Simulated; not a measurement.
# H6SeSi2: rigid scan of one bond length from a Python script

How does the energy of H6SeSi2 change as one bond is stretched? Aim: a rigid scan of one bond length, for H6SeSi2, run from a script. SMILES: [SiH3][Se][SiH3].

All numbers are computed with an electronic-structure code through its Python package. Level of theory: Hartree-Fock/def2-SVP.

**1. The structure**

Bond lengths: Si1–Se2 2.218 Å, Se2–Si3 2.277 Å, Si1–H4 1.418 Å, Si1–H5 1.521 Å, Si1–H6 1.498 Å, Si3–H7 1.524 Å, Si3–H8 1.413 Å, Si3–H9 1.506 Å. Angles: Si1–Se2–Si3 89.4°, Se2–Si1–H4 110.6°, Se2–Si1–H5 110.5°, Se2–Si1–H6 111.8°, H4–Si1–H5 107.2°, H4–Si1–H6 110.6°, H5–Si1–H6 106.0°, Se2–Si3–H7 107.8°, Se2–Si3–H8 109.8°, Se2–Si3–H9 109.9°, H7–Si3–H8 109.1°, H7–Si3–H9 107.1°, H8–Si3–H9 112.9°.

h6sesi2.xyz, read by the script:

```xyz
9

Si   -0.69020    1.06180   -0.92010
Se    1.42870    0.45470   -0.67390
Si    0.78010   -1.08880    0.86960
H    -1.46900   -0.02730   -1.38850
H    -0.80960    2.17510   -1.94950
H    -1.26180    1.61200    0.35110
H     2.03140   -1.80340    1.36710
H    -0.08400   -2.03230    0.27050
H     0.16280   -0.39820    2.05660
```

**2. The script**

Input file h6sesi2_scan.py:

```python
"""Potential curve of H6SeSi2 along one bond."""

import dft as az
import matplotlib.pyplot as plt
import numpy as np

h6sesi2 = az.Crystal.molecule_from_extxyz("h6sesi2.xyz")

symbols = [site.symbol for site in h6sesi2.cartesian_sites]
start = np.array([site.position_ang for site in h6sesi2.cartesian_sites])
axis = (start[0] - start[1]) / np.linalg.norm(start[0] - start[1])
moving = [0, 3, 4, 5]
lengths, energies = [1.89, 2.04, 2.22, 2.44, 2.77, 3.33, 3.99, 4.88], []
for length in lengths:
    xyz = start.copy()
    xyz[moving] += (length - np.linalg.norm(start[0] - start[1])) * axis
    point = az.Crystal.molecule()
    for symbol, place in zip(symbols, xyz):
        point = point.atom(symbol, place.tolist())
    setup = (
        point.calculation()
        .basis(gaussian="def2-SVP")  # atom-centred Gaussian functions
        .functional("HF")
        .spin("collinear")  # spin-polarised run
    )
    r = setup.run(threads=1).report
    energies.append(r["free_energy_ev"])
    print(f"r = {length:6.3f} A  E = {energies[-1]:.5f} eV  <S^2> = {abs(r['mean_field']['state']['spin_squared']):.3f}")

print("energy above the lowest point (eV):", [round(e - min(energies), 3) for e in energies])
plt.figure(figsize=(4.5, 3))
plt.plot(lengths, np.array(energies) - min(energies), "o-")
plt.xlabel("bond length (A)")
plt.ylabel("E - E(min) (eV)")
plt.tight_layout()
plt.savefig("scan.png", dpi=100)
```

**3. What the engine is handed**

The package turns the script's settings into the engine's input (first run):

```yaml
crystal:
  periodic: [false, false, false]
  atoms:
    - { symbol: Si, position_ang: [-0.3769654761239456, 0.9720531127258707, -0.883704540196194] }
    - { symbol: Se, position_ang: [1.4287, 0.4547, -0.6739] }
    - { symbol: Si, position_ang: [0.7801, -1.0888, 0.8696] }
    - { symbol: H, position_ang: [-1.1557654761239458, -0.11704688727412935, -1.352104540196194] }
    - { symbol: H, position_ang: [-0.49636547612394555, 2.085353112725871, -1.913104540196194] }
    - { symbol: H, position_ang: [-0.9485654761239456, 1.5222531127258707, 0.38749545980380606] }
    - { symbol: H, position_ang: [2.0314, -1.8034, 1.3671] }
    - { symbol: H, position_ang: [-0.084, -2.0323, 0.2705] }
    - { symbol: H, position_ang: [0.1628, -0.3982, 2.0566] }
basis:
  gaussian:
    orbitals: def2-SVP
hamiltonian:
  xc: hf
magnetization:
  spin_polarized: true
```

**4. Launch**

On the command line:

```sh
$ python h6sesi2_scan.py
```

The program printed:

```text
r =  1.890 A  E = -81108.36779 eV  <S^2> = 0.000
r =  2.040 A  E = -81109.78597 eV  <S^2> = 0.000
r =  2.220 A  E = -81110.41509 eV  <S^2> = 0.000
r =  2.440 A  E = -81110.36292 eV  <S^2> = 0.000
r =  2.770 A  E = -81109.61116 eV  <S^2> = 0.000
r =  3.330 A  E = -81108.48372 eV  <S^2> = 0.667
r =  3.990 A  E = -81108.19905 eV  <S^2> = 0.949
r =  4.880 A  E = -81108.13932 eV  <S^2> = 1.006
energy above the lowest point (eV): [2.047, 0.629, 0.0, 0.052, 0.804, 1.931, 2.216, 2.276]
```

Wall time 53 s (1 thread of Arm Neoverse V2, shared host); peak memory 0.44 GiB.

**5. Inputs of later runs**

The engine's inputs for some of the other runs:

Run 4, against run 1:

```diff
@@ -4 +4 @@
-    - { symbol: Si, position_ang: [-0.3769654761239456, 0.9720531127258707, -0.883704540196194] }
+    - { symbol: Si, position_ang: [-0.9024236834616017, 1.1226056058471559, -0.9447587714702187] }
@@ -7,3 +7,3 @@
-    - { symbol: H, position_ang: [-1.1557654761239458, -0.11704688727412935, -1.352104540196194] }
-    - { symbol: H, position_ang: [-0.49636547612394555, 2.085353112725871, -1.913104540196194] }
-    - { symbol: H, position_ang: [-0.9485654761239456, 1.5222531127258707, 0.38749545980380606] }
+    - { symbol: H, position_ang: [-1.681223683461602, 0.03350560584715581, -1.4131587714702187] }
+    - { symbol: H, position_ang: [-1.0218236834616017, 2.235905605847156, -1.9741587714702187] }
+    - { symbol: H, position_ang: [-1.4740236834616018, 1.6728056058471559, 0.32644122852978136] }
```

Run 6, against run 1:

```diff
@@ -4 +4 @@
-    - { symbol: Si, position_ang: [-0.3769654761239456, 0.9720531127258707, -0.883704540196194] }
+    - { symbol: Si, position_ang: [-1.752710600789809, 1.3662269128979627, -1.0435556184409132] }
@@ -7,3 +7,3 @@
-    - { symbol: H, position_ang: [-1.1557654761239458, -0.11704688727412935, -1.352104540196194] }
-    - { symbol: H, position_ang: [-0.49636547612394555, 2.085353112725871, -1.913104540196194] }
-    - { symbol: H, position_ang: [-0.9485654761239456, 1.5222531127258707, 0.38749545980380606] }
+    - { symbol: H, position_ang: [-2.531510600789809, 0.2771269128979627, -1.5119556184409133] }
+    - { symbol: H, position_ang: [-1.8721106007898092, 2.479526912897963, -2.072955618440913] }
+    - { symbol: H, position_ang: [-2.324310600789809, 1.9164269128979627, 0.22764438155908684] }
```

Run 7, against run 1:

```diff
@@ -4 +4 @@
-    - { symbol: Si, position_ang: [-0.3769654761239456, 0.9720531127258707, -0.883704540196194] }
+    - { symbol: Si, position_ang: [-2.3832604495949967, 1.546889904643505, -1.1168206959697429] }
@@ -7,3 +7,3 @@
-    - { symbol: H, position_ang: [-1.1557654761239458, -0.11704688727412935, -1.352104540196194] }
-    - { symbol: H, position_ang: [-0.49636547612394555, 2.085353112725871, -1.913104540196194] }
-    - { symbol: H, position_ang: [-0.9485654761239456, 1.5222531127258707, 0.38749545980380606] }
+    - { symbol: H, position_ang: [-3.1620604495949967, 0.45778990464350494, -1.5852206959697428] }
+    - { symbol: H, position_ang: [-2.5026604495949965, 2.660189904643505, -2.1462206959697427] }
+    - { symbol: H, position_ang: [-2.954860449594997, 2.097089904643505, 0.15437930403025718] }
```

**6. What each run gave**

The 8 runs, in the order started:

```
run  distance (Å)  energy from run 3 (eV)  <S²>  SCF cycles  CPU time (s)
  1          1.89                  2.0473  0.00          10           2.1
  2          2.04                  0.6291  0.00          10             2
  3          2.22                  0.0000  0.00          10             2
  4          2.44                  0.0522  0.00          12           2.2
  5          2.77                  0.8039  0.00          36           3.8
  6          3.33                  1.9314  0.67         106            10
  7          3.99                  2.2160  0.95         135            14
  8          4.88                  2.2758  1.01         190            16
```

**7. Results**

| quantity | value |
| --- | --- |
| runs compared | 8 |
| range of energy | 2.276 eV |
| lowest point, distance (Å) | 2.22 |

In words: The lowest point, at 2.22, lies inside the range. The ends stand 2.05 and 2.28 eV above it. The distance scanned is the script's pair 1, 0. <S²> moves from 0.00 to 1.01: along the scan the mean field breaks spin symmetry. In CPU time, run 8 (distance 4.88) cost about 7.8 times as much as run 2 (distance 2.04). Notes:
- The rest of the molecule is held rigid at a force-field or estimated start geometry, and the basis set is modest; single-reference methods fail as a bond breaks.
